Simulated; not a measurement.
# CoTe3Mo: one candidate of a structure search, part 2 of 3

Where does this trial cell of CoTe3Mo go when cell and atoms are let free?

DFT PBE, scalar-relativistic, plane waves, PAW. The steps go on from the part before.

## 4. Full relaxation

The end of the coarse run is made exact in the group found at a tolerance of 0.06 Å and reduced to its primitive cell.

input.yaml reads:

```yaml
crystal:
  lattice:
    - [5.2820826947, 0.0, 0.0]
    - [0.0, 5.2820826947, 0.0]
    - [0.0, 0.0, 5.2820826947]
  atoms:
    - { symbol: Co, position: [0.0, 0.0, 0.0], spin: 2.54 }
    - { symbol: Te, position: [0.5, 0.5, 0.0] }
    - { symbol: Te, position: [0.0, 0.5, 0.5] }
    - { symbol: Te, position: [0.5, 0.0, 0.5] }
    - { symbol: Mo, position: [0.5, 0.5, 0.5], spin: -0.44 }
basis:
  ecutwfc: 420
kpoints:
  mp_grid: { grid: [8, 8, 8] }
hamiltonian:
  xc: pbe
scf:
  occupations: { method: gaussian, width: 0.1 }
output:
  forces: true
  stress: true
  eigenvalues: true
  populations: true
  write_density: true
  write_potential: true
  elf: true
  volumetric_format: npy
magnetization:
  spin_polarized: true
relax:
  adjacent_minimum: "off"
  f_tol: 0.01
  max_steps: 80
  cell: { stress_tol: 0.05 }
```

Started as:

```bash
dft run input.yaml --threads 1 --pin off --max-ram 2560MiB --backend cpu --events-out ev --progress --plain --runs-dir out
```

The program printed:

```text
Warning: RAYON_NUM_THREADS=1 ignored (pool sized by the plan → 1); use --threads N
Engine: dft, aarch64-unknown-linux-gnu
Pseudopotentials: kind: paw
Pseudopotential: Co, paw, valence charge 17, recommended cutoff 420 eV (normal), Co.paw
Pseudopotential: Te, paw, valence charge 16, recommended cutoff 420 eV (normal), Te.paw
Pseudopotential: Mo, paw, valence charge 14, recommended cutoff 420 eV (normal), Mo.paw
Functional definition: PBE
  parameter kappa = 0.804
  parameter beta = 0.06672455060314922
  exchange = pbe_x(kappa = kappa, mu = beta*pi^2/3)
  correlation = pbe_c(beta = beta)
Crystal: 5 atoms, lattice volume = 147.372 Å³
Basis set: ecut = 420 eV, 2897 PW (Γ), exchange–correlation on 72×72×72 points (8 copies of the dense FFT grid, shifted against one another)
Bands: 50, of which v1, the nominal top of the filled ones, is band 40 counted from 1 (39 counted from 0)
Symmetry: 48 space group operations
Space group: Pm-3m (ITA 221), of the structure as read, at distance tolerance 5.3e-5 Å
Magnetic group: BNS 221.92 (UNI 1594), of the structure as read, at distance tolerance 5.3e-5 Å
k-points: 35 of 512
Non-local potential: Co, projectors of the file, l = 0: 3, l = 1: 2, l = 2: 3, l = 3: 1
Non-local potential: Te, projectors of the file, l = 0: 2, l = 1: 2, l = 2: 2, l = 3: 2
Non-local potential: Mo, projectors of the file, l = 0: 3, l = 1: 2, l = 2: 2, l = 3: 1
PAW form: soft (Blöchl's): semilocal exchange-correlation on the pseudo side does not see the compensation charge
PAW one-centre angular grid: Co, 590 points (default); XC on 64 Gauss nodes
PAW one-centre angular grid: Te, 590 points (default); XC on 64 Gauss nodes
PAW one-centre angular grid: Mo, 590 points (default); XC on 64 Gauss nodes
Initial density: superposition of atomic densities (chi_scale 0.1, normalization cell)
Starting moments: Σ|m| = 2.98 μB on 2 of 5 sites
Initial wavefunctions: pseudopotential atomic-orbital guess
Functional: x = pbe(κ = 0.804, μ = 0.2195149727645171), c = pbe(β = 0.06672455060314922)
SCF iter   1: F=—  HF=-31016.688128 eV  |F-HF|=—  |Δ(HF+E_count)|=         —  Δρ=2.38e-2 (↑2.38e-2 ↓2.31e-2)  dr2=3.03e0  dr2_m=7.76e-3  M=2.217 μB ∫|m|=2.915 μB  β_m=0.30  ethr=3.10e-3  ⟨swp⟩=7.4  Hψ=13629  notcnv=0  defer=7
Mixer restart at iter 1: flushing history
preconditioner: auto → Kerker (q_TF=auto, 2.459 Å⁻¹)  [metal: Δε(μ)=0.003 eV  Ē_g=6.819 eV  σ=0.100 eV  W_gap=0.02  n_scr=32 (ndim 8)  ℏωp=17.6 eV  f_vac=0.008  D(μ)=14.65/eV (n_scr^D=178)]
spin=Collinear: Kerker preconditioning applied to the charge; magnetization (m = ρ↑ − ρ↓) channel mixes plain (no charge-response kernel on spin).
SCF iter   2: F=—  HF=-31016.718692 eV  |F-HF|=—  |Δ(HF+E_count)|=   3.06e-2  Δρ=1.17e-2 (↑1.17e-2 ↓1.17e-2)  dr2=8.31e-1  dr2_m=4.72e-3  M=2.219 μB ∫|m|=2.964 μB  β_m=0.42  ethr=3.10e-3  ⟨swp⟩=2.0  Hψ=5138  notcnv=0  defer=202
SCF iter   3: F=—  HF=-31016.638101 eV  |F-HF|=—  |Δ(HF+E_count)|=   8.06e-2  Δρ=9.25e-3 (↑5.21e-3 ↓9.25e-3)  dr2=2.65e-1  dr2_m=1.53e-2  M=2.118 μB ∫|m|=2.909 μB  β_m=0.47  ethr=1.05e-3  ⟨swp⟩=2.8  Hψ=5323  notcnv=0  defer=208
SCF iter   4: F=—  HF=-31017.223815 eV  |F-HF|=—  |Δ(HF+E_count)|=         —  Δρ=2.20e-2 (↑3.84e-3 ↓2.20e-2)  dr2=1.62e-1  dr2_m=1.69e-1  M=2.157 μB ∫|m|=2.906 μB  β_m=1.00  ethr=3.35e-4  ⟨swp⟩=2.0  Hψ=4553  notcnv=0  defer=208
Mixer restart at iter 4: flushing history
SCF iter   5: F=—  HF=-31016.961110 eV  |F-HF|=—  |Δ(HF+E_count)|=   2.63e-1  Δρ=8.57e-3 (↑2.16e-3 ↓8.57e-3)  dr2=1.28e-1  dr2_m=2.86e-2  M=2.057 μB ∫|m|=2.806 μB  β_m=0.47  ethr=6.33e-5  ⟨swp⟩=2.0  Hψ=7281  notcnv=0  defer=212
SCF iter   6: F=—  HF=-31016.977041 eV  |F-HF|=—  |Δ(HF+E_count)|=   1.59e-2  Δρ=4.07e-3 (↑4.07e-3 ↓2.01e-3)  dr2=3.66e-2  dr2_m=5.89e-3  M=2.066 μB ∫|m|=2.834 μB  β_m=0.51  ethr=6.33e-5  ⟨swp⟩=2.0  Hψ=6760  notcnv=0  defer=216
SCF iter   7: F=—  HF=-31016.970422 eV  |F-HF|=—  |Δ(HF+E_count)|=   6.62e-3  Δρ=3.50e-3 (↑1.10e-3 ↓3.50e-3)  dr2=2.07e-2  dr2_m=5.49e-3  M=2.046 μB ∫|m|=2.798 μB  β_m=0.63  ethr=4.63e-5  ⟨swp⟩=2.1  Hψ=6588  notcnv=0  defer=214
SCF iter   8: F=—  HF=-31016.970596 eV  |F-HF|=—  |Δ(HF+E_count)|=   1.74e-4  Δρ=6.73e-4 (↑6.10e-4 ↓6.73e-4)  dr2=2.79e-3  dr2_m=1.38e-5  M=2.045 μB ∫|m|=2.794 μB  β_m=0.82  ethr=2.62e-5  ⟨swp⟩=2.0  Hψ=4847  notcnv=0  defer=219
SCF iter   9: F=—  HF=-31016.972008 eV  |F-HF|=—  |Δ(HF+E_count)|=   1.41e-3  Δρ=2.10e-4 (↑2.10e-4 ↓1.93e-4)  dr2=3.21e-4  dr2_m=2.20e-6  M=2.049 μB ∫|m|=2.792 μB  β_m=0.91  ethr=3.53e-6  ⟨swp⟩=2.0  Hψ=4907  notcnv=0  defer=217
SCF iter  10: F=—  HF=-31016.972094 eV  |F-HF|=—  |Δ(HF+E_count)|=   8.53e-5  Δρ=1.86e-4 (↑8.64e-5 ↓1.86e-4)  dr2=1.31e-4  dr2_m=6.91e-6  M=2.049 μB ∫|m|=2.788 μB  β_m=0.95  ethr=4.06e-7  ⟨swp⟩=2.0  Hψ=4636  notcnv=0  defer=217
SCF iter  11: F=—  HF=-31016.972115 eV  |F-HF|=—  |Δ(HF+E_count)|=   2.09e-5  Δρ=3.57e-5 (↑3.02e-5 ↓3.57e-5)  dr2=7.64e-6  dr2_m=6.51e-7  M=2.049 μB ∫|m|=2.787 μB  β_m=0.98  ethr=1.66e-7  ⟨swp⟩=2.0  Hψ=4451  notcnv=0  defer=218
SCF iter  12: F=—  HF=-31016.972155 eV  |F-HF|=—  |Δ(HF+E_count)|=   4.08e-5  Δρ=8.68e-5 (↑2.99e-5 ↓8.68e-5)  dr2=1.55e-5  dr2_m=1.24e-6  M=2.050 μB ∫|m|=2.788 μB  β_m=0.98  ethr=9.67e-9  ⟨swp⟩=2.3  Hψ=6256  notcnv=0  defer=217
SCF iter  13: F=—  HF=-31016.972156 eV  |F-HF|=—  |Δ(HF+E_count)|=   5.69e-7  Δρ=8.50e-6 (↑4.25e-6 ↓8.50e-6)  dr2=1.22e-7  dr2_m=4.39e-8  M=2.050 μB ∫|m|=2.787 μB  β_m=0.90  ethr=9.67e-9  ⟨swp⟩=2.0  Hψ=5344  notcnv=0  defer=217
SCF iter  14: F=—  HF=-31016.972156 eV  |F-HF|=—  |Δ(HF+E_count)|=   3.73e-8  Δρ=1.04e-5 (↑4.04e-6 ↓1.04e-5)  dr2=2.74e-7  dr2_m=1.52e-8  M=2.050 μB ∫|m|=2.787 μB  β_m=0.90  ethr=1.54e-10  ⟨swp⟩=2.0  Hψ=6278  notcnv=0  defer=217
SCF iter  15: F=—  HF=-31016.972156 eV  |F-HF|=—  |Δ(HF+E_count)|=   3.44e-9  Δρ=4.12e-6 (↑1.09e-6 ↓4.12e-6)  dr2=4.17e-8  dr2_m=3.89e-9  M=2.050 μB ∫|m|=2.787 μB  β_m=0.95  ethr=1.54e-10  ⟨swp⟩=2.0  Hψ=3961  notcnv=0  defer=217
SCF iter  16: F=-31016.972156 eV  HF=-31016.972156 eV  |F-HF|=5.17e-10  |Δ(HF+E_count)|=   5.65e-9  Δρ=9.33e-7 (↑2.13e-7 ↓9.33e-7)  dr2=1.39e-9  dr2_m=2.51e-10  M=2.050 μB ∫|m|=2.787 μB  ethr=5.28e-11  ⟨swp⟩=13.3  Hψ=22447  notcnv=0
SCF 1 converged in 16 iterations: F = -31016.972156 eV  dr2 = 1.39e-9
relax step   1: F+E_penalty+E_count = -31016.97215599 eV  Δ(F+E_penalty+E_count) = +0.000e0 eV  max|allowed force component| = 3.410e-28 eV/Å  Δτ_max = 0.0000 Å  P = +0.324 GPa  Ω = 147.372 Å³  (16 SCF iters, dr2 threshold 1.00e-7 eV, accepted)
[... 18 lines left out ...]
relax step   2: F+E_penalty+E_count = -31016.97262717 eV  Δ(F+E_penalty+E_count) = -4.712e-4 eV  max|allowed force component| = 1.015e-29 eV/Å  Δτ_max = 0.0000 Å  P = -0.116 GPa  Ω = 148.522 Å³  energy of the carried Pulay correction = -2.618e-4 eV  (9 SCF iters, dr2 threshold 2.62e-7 eV, accepted)
[... 14 lines left out ...]
relax step   3: F+E_penalty+E_count = -31016.97280922 eV  Δ(F+E_penalty+E_count) = -1.820e-4 eV  max|allowed force component| = 1.783e-29 eV/Å  Δτ_max = 0.0000 Å  P = -0.002 GPa  Ω = 148.217 Å³  energy of the carried Pulay correction = -1.926e-4 eV  (9 SCF iters, dr2 threshold 3.37e-8 eV, accepted)
[... 13 lines left out ...]
relax step   4: F+E_penalty+E_count = -31016.97299254 eV  Δ(F+E_penalty+E_count) = -1.833e-4 eV  max|allowed force component| = 9.992e-30 eV/Å  Δτ_max = 0.0000 Å  P = -0.002 GPa  Ω = 148.217 Å³  stress off target by 1.67e-3 GPa  SCF on the basis re-selected at this cell (its energy is not comparable with the rows above)  (8 SCF iters)
basis re-selected at this cell: Δ(F+E_penalty+E_count) = -1.833e-4 eV, ΔP = -0.000 GPa vs the last step (what re-selecting the basis moved, of the pressure what is left beyond the Pulay correction that the steps carried, after the strain that the cell walked since its last selection, with what the two solves' SCF thresholds leave and, on support functions, any second-order correction that the steps lacked; it is no measure of the basis error at this ecutwfc). This SCF's stress stands 1.67e-3 GPa from its target on what of the cell is left free (relax.cell.stress_tol is 5.00e-2 GPa) and its largest allowed force component is 9.99e-30 eV/Å (relax.f_tol is 1.00e-2 eV/Å): within both
SCF converged after 8 iterations
Magnetization: 2.0505 μB (40.5253 up, 38.4747 down)
Absolute magnetization: 2.7968 μB (∫|ρ↑−ρ↓|, with the PAW one-centre terms)
Spin contamination: 0.3298 ħ² per cell (⟨S²⟩ above its minimum at these occupations)
Per-site moments (μB) at R_I (Å): [(2.3197019336443994, 1.543625250070063), (0.019031176514887903, 1.0915078819353217), (0.01903117651488782, 1.0915078819353217), (0.019031176514887692, 1.0915078819353217), (-0.2961898994722084, 1.0915078819353217)]
Free energy (F): -31016.972993 eV
Harris-Foulkes:  -31016.972993 eV  (|F-HF|=2.18e-11)
Internal energy: -31016.943245 eV  (E = F + TS)
E sigma→0 (E₀):  -31016.958119 eV
Entropy (-TS):   -0.029748 eV (-5.950 meV/atom)
Fermi energy:    9.121948 eV
--- Per-component energies (eV) ---
  E_band       = -1395.468160
  E_kinetic    = 1427.352712
  E_local      = -9350.898449  (includes V_loc(G=0)·N_el)
  E_nonlocal   = -313.389172
  E_hartree    = 4684.499059
  E_xc         = -706.687336
  E_vxc        = -734.856624  (∫ρ·V_xc dr)
  E_paw        = -18715.788564  (= ΣΔE_a)
  E_vpaw       = -1792.674390  (= ΣTr[D̂ρ^β])
  E_aug_tail   = -0.000352  (compensation charges beyond the density's cutoff)
  E_ewald      = -8042.031142
  E_smearing   = -0.029748  (= −TS)
  E_closure    = 0.000000  (closes the sum)
  Σ components = -31016.972993   (vs F -31016.972993, Δ=0.00e0)
--- Forces (eV/Å), atoms counted from 1 ---
  atom   1  Co    -0.00000000    -0.00000000     0.00000000
  atom   2  Te     0.00000000     0.00000000     0.00000000
  atom   3  Te     0.00000000     0.00000000    -0.00000000
  atom   4  Te     0.00000000    -0.00000000     0.00000000
  atom   5  Mo     0.00000000     0.00000000     0.00000000
  max |Σ_I F_I| component: 2.02e-29 eV/Å
--- Stress (GPa, compression-positive) ---
       -0.001666       0.000000       0.000000
        0.000000      -0.001666       0.000000
        0.000000       0.000000      -0.001666
  P = ⅓ Tr σ = -0.0017 GPa (-0.017 kbar)
--- Band table (eV; the first three rows and the last of 70) ---
  k-point 0 ↑: bands = ["-86.6579", "-52.0784", "-49.9894", "-49.9894", "-49.9894", "-27.9670", "-27.9670", "-27.9662", "-27.9655", "-27.9655", "-27.9633", "-27.9633", "-27.9633", "-27.9597", "-27.9421", "-27.9421", "-27.9421", "-27.9267", "-27.9267", "-27.9267", "-26.2238", "-26.2238", "-26.2238", "-3.4216", "-1.7498", "-1.7498", "5.0202", "5.0202", "5.0202", "6.4814", "6.4814", "7.3187", "7.3187", "7.3187", "7.8823", "7.8823", "7.8823", "8.0218", "8.0218", "8.0218", "8.1757", "8.9096", "8.9096", "8.9096", "9.4639", "9.4639", "13.3508", "13.9448", "13.9448", "15.1712"]
[... 3 lines left out ...]
--- Relaxed structure (3 steps of the walk, 3 accepted, 1 SCFs on fresh bases) ---
  F+E_penalty+E_count = -31016.97299254 eV   max|allowed force component| = 9.992e-30 eV/Å   (the final SCF, on the basis selected at the relaxed cell)
  cell:  # Å, volume = 148.2173 Å³
    - [5.2921594275651955, 4.975319023000359e-34, -9.629649721936178e-35]
    - [3.691365726742202e-34, 5.2921594275651955, 0.0]
    - [-9.629649721936178e-35, 0.0, 5.2921594275651955]
  atoms:
    - { symbol: Co, position: [7.535389823377623e-35, 2.886540456572086e-36, 6.076927277201273e-37] }
    - { symbol: Te, position: [0.5, 0.5, 6.076927276538041e-37] }
    - { symbol: Te, position: [-6.684620006230175e-36, 0.5, 0.5] }
    - { symbol: Te, position: [0.5, -1.5192318197051055e-37, 0.5] }
    - { symbol: Mo, position: [0.5, 0.5, 0.5] }
--- Löwdin populations: 5 sites ---
  site symbol       q [e]    m [muB]
     0     Co     16.6534     2.3629
     1     Te     15.9727     0.0232
     2     Te     15.9727     0.0232
     3     Te     15.9727     0.0232
     4     Mo     14.1362    -0.3650
  spilling = 0.003702 (of n_electrons = 79.000000)
```

Run time: 2.8 min. Hardware: 1 thread of Arm Neoverse V1, shared host; peak memory 0.69 GiB.

Step by step:

| step | E - E(step 1) (eV/cell) | largest force component (eV/Å) | pressure (GPa) | volume (Å³) |
| --- | --- | --- | --- | --- |
| 1 | 0.0000 | 0.0000 | 0.32 | 147.37 |
| 2 | -0.0005 | 0.0000 | -0.12 | 148.52 |
| 3 | -0.0007 | 0.0000 | 0.00 | 148.22 |
| 4 | -0.0008 | 0.0000 | 0.00 | 148.22 |

Step 1 is the start. Step 4 repeats the geometry before it on a plane-wave basis chosen anew for that cell, so its energy need not be comparable with the rows above.

|  | before | after | change |
| --- | --- | --- | --- |
| a (Å) | 5.282 | 5.292 | +0.2 % |
| b (Å) | 5.282 | 5.292 | +0.2 % |
| c (Å) | 5.282 | 5.292 | +0.2 % |
| volume (Å³/atom) | 29.47 | 29.64 | +0.6 % |
| shortest distance (Å) | 2.641 | 2.646 | +0.2 % |
| space group (0.01 Å) | Pm-3m | Pm-3m | same |

Forces and stress were held to the start's 48 operations: a distortion of lower symmetry was not tested.

Site by site:

```
atom  moment in the atom's sphere (μB)  Löwdin electrons
 Co1                              2.32             16.65
 Te2                              0.02             15.97
 Te3                              0.02             15.97
 Te4                              0.02             15.97
 Mo5                             -0.30             14.14
```

The Löwdin counts miss 0.29 of the 79 electrons, which the atomic orbitals do not span, so they are no charges.

Density in a lattice plane of the grid's cell (edges 5.29 and 5.29 Å, at 0.500 of the third edge), which holds Te and Mo.

Ten even steps from '0' (0.02 e/Å³) to '9' (16.33 e/Å³):
```
000000000136763100000000
000000000012321000000000
000000000000000000000000
000000000000000000000000
000000000000000000000000
000000000000000000000000
000000000000100000000000
321000000012221000000012
763100000123332100000136
984100000133333100000148
763100000123332100000136
321000000012221000000012
000000000000100000000000
000000000000000000000000
000000000000000000000000
000000000000000000000000
000000000000000000000000
000000000012321000000000
000000000136763100000000
000000000148984100000000
```
Columns run along the first of these edges and rows up along the second, over one cell in 24 and 20 even steps from the bottom left corner. Atoms in the plane (fractional): Te at (0.50, 0.00), Te at (1.00, 0.50), Mo at (0.50, 0.50).

ELF in the same plane.

Values, 12 rows by 12 columns:
```
0.05 0.06 0.19 0.56 0.52 0.27 0.09 0.27 0.52 0.56 0.19 0.06
0.28 0.19 0.14 0.36 0.59 0.55 0.51 0.55 0.59 0.36 0.14 0.19
0.62 0.56 0.36 0.25 0.37 0.42 0.42 0.42 0.37 0.25 0.36 0.56
0.51 0.52 0.59 0.37 0.19 0.27 0.35 0.27 0.19 0.37 0.59 0.52
0.11 0.27 0.55 0.42 0.27 0.71 0.70 0.71 0.27 0.42 0.55 0.27
0.17 0.09 0.51 0.42 0.35 0.70 0.39 0.70 0.35 0.42 0.51 0.09
0.11 0.27 0.55 0.42 0.27 0.71 0.70 0.71 0.27 0.42 0.55 0.27
0.51 0.52 0.59 0.37 0.19 0.27 0.35 0.27 0.19 0.37 0.59 0.52
0.62 0.56 0.36 0.25 0.37 0.42 0.42 0.42 0.37 0.25 0.36 0.56
0.28 0.19 0.14 0.36 0.59 0.55 0.51 0.55 0.59 0.36 0.14 0.19
0.05 0.06 0.19 0.56 0.52 0.27 0.09 0.27 0.52 0.56 0.19 0.06
0.01 0.05 0.28 0.62 0.51 0.11 0.17 0.11 0.51 0.62 0.28 0.05
```
Columns run along the first of these edges and rows up along the second, over one cell in 12 and 12 even steps from the bottom left corner. Atoms in the plane (fractional): Te at (0.50, 0.00), Te at (1.00, 0.50), Mo at (0.50, 0.50).

Both are smooth fields of the valence electrons: close to the nuclei they are not physical.

Spin density (up less down) in a lattice plane of the grid's cell (edges 5.29 and 5.29 Å, at 0.500 of the third edge), which holds Te and Mo.

Ten even steps from ' ' (-0.09 e/Å³) to '@' (0.00 e/Å³):
```
@@@@@@@@@@@@@@@@@@@@@@@@@@@@@@@@@@@@@@@@@@@@@@@@
@@@@@@@@@@@@@@@@@@@@@@@@@@@@@@@@@@@@@@@@@@@@@@@@
@@@@@@@@@@@@@@@@@@@@@@@@@@@@@@@@@@@@@@@@@@@@@@@@
@@@@@@@@@@@@@@@@@@@@@@@@@@@@@@@@@@@@@@@@@@@@@@@@
@@@@@@@@@@@@@@@@@@@@@@@@@@@@@@@@@@@@@@@@@@@@@@@@
@@@@@@@@@@@@@@@@%%%%%%%%%%%%%%%%%%@@@@@@@@@@@@@@
@@@@@@@@@@@@@@%%##**++**##**++**##%%@@@@@@@@@@@@
@@@@@@@@@@@@@@%%**--  ::==::  --**%%@@@@@@@@@@@@
@@@@@@@@@@@@@@%%##==    ..    ==##%%@@@@@@@@@@@@
@@@@@@@@@@@@@@@@%%**--      --**%%@@@@@@@@@@@@@@
@@@@@@@@@@@@@@%%##==    ..    ==##%%@@@@@@@@@@@@
@@@@@@@@@@@@@@%%**--  ::==::  --**%%@@@@@@@@@@@@
@@@@@@@@@@@@@@%%##**++**##**++**##%%@@@@@@@@@@@@
@@@@@@@@@@@@@@@@%%%%%%%%%%%%%%%%%%@@@@@@@@@@@@@@
@@@@@@@@@@@@@@@@@@@@@@@@@@@@@@@@@@@@@@@@@@@@@@@@
@@@@@@@@@@@@@@@@@@@@@@@@@@@@@@@@@@@@@@@@@@@@@@@@
@@@@@@@@@@@@@@@@@@@@@@@@@@@@@@@@@@@@@@@@@@@@@@@@
@@@@@@@@@@@@@@@@@@@@@@@@@@@@@@@@@@@@@@@@@@@@@@@@
@@@@@@@@@@@@@@@@@@@@@@@@@@@@@@@@@@@@@@@@@@@@@@@@
@@@@@@@@@@@@@@@@@@@@@@@@@@@@@@@@@@@@@@@@@@@@@@@@
```
Columns run along the first of these edges and rows up along the second, over one cell in 24 and 20 even steps from the bottom left corner. Atoms in the plane (fractional): Te at (0.50, 0.00), Te at (1.00, 0.50), Mo at (0.50, 0.50).

The highest ELF values outside the cores: 0.64 beside Te, off the lines to its neighbours, 1.3 Å from Te.

[end of part 2 of 3]
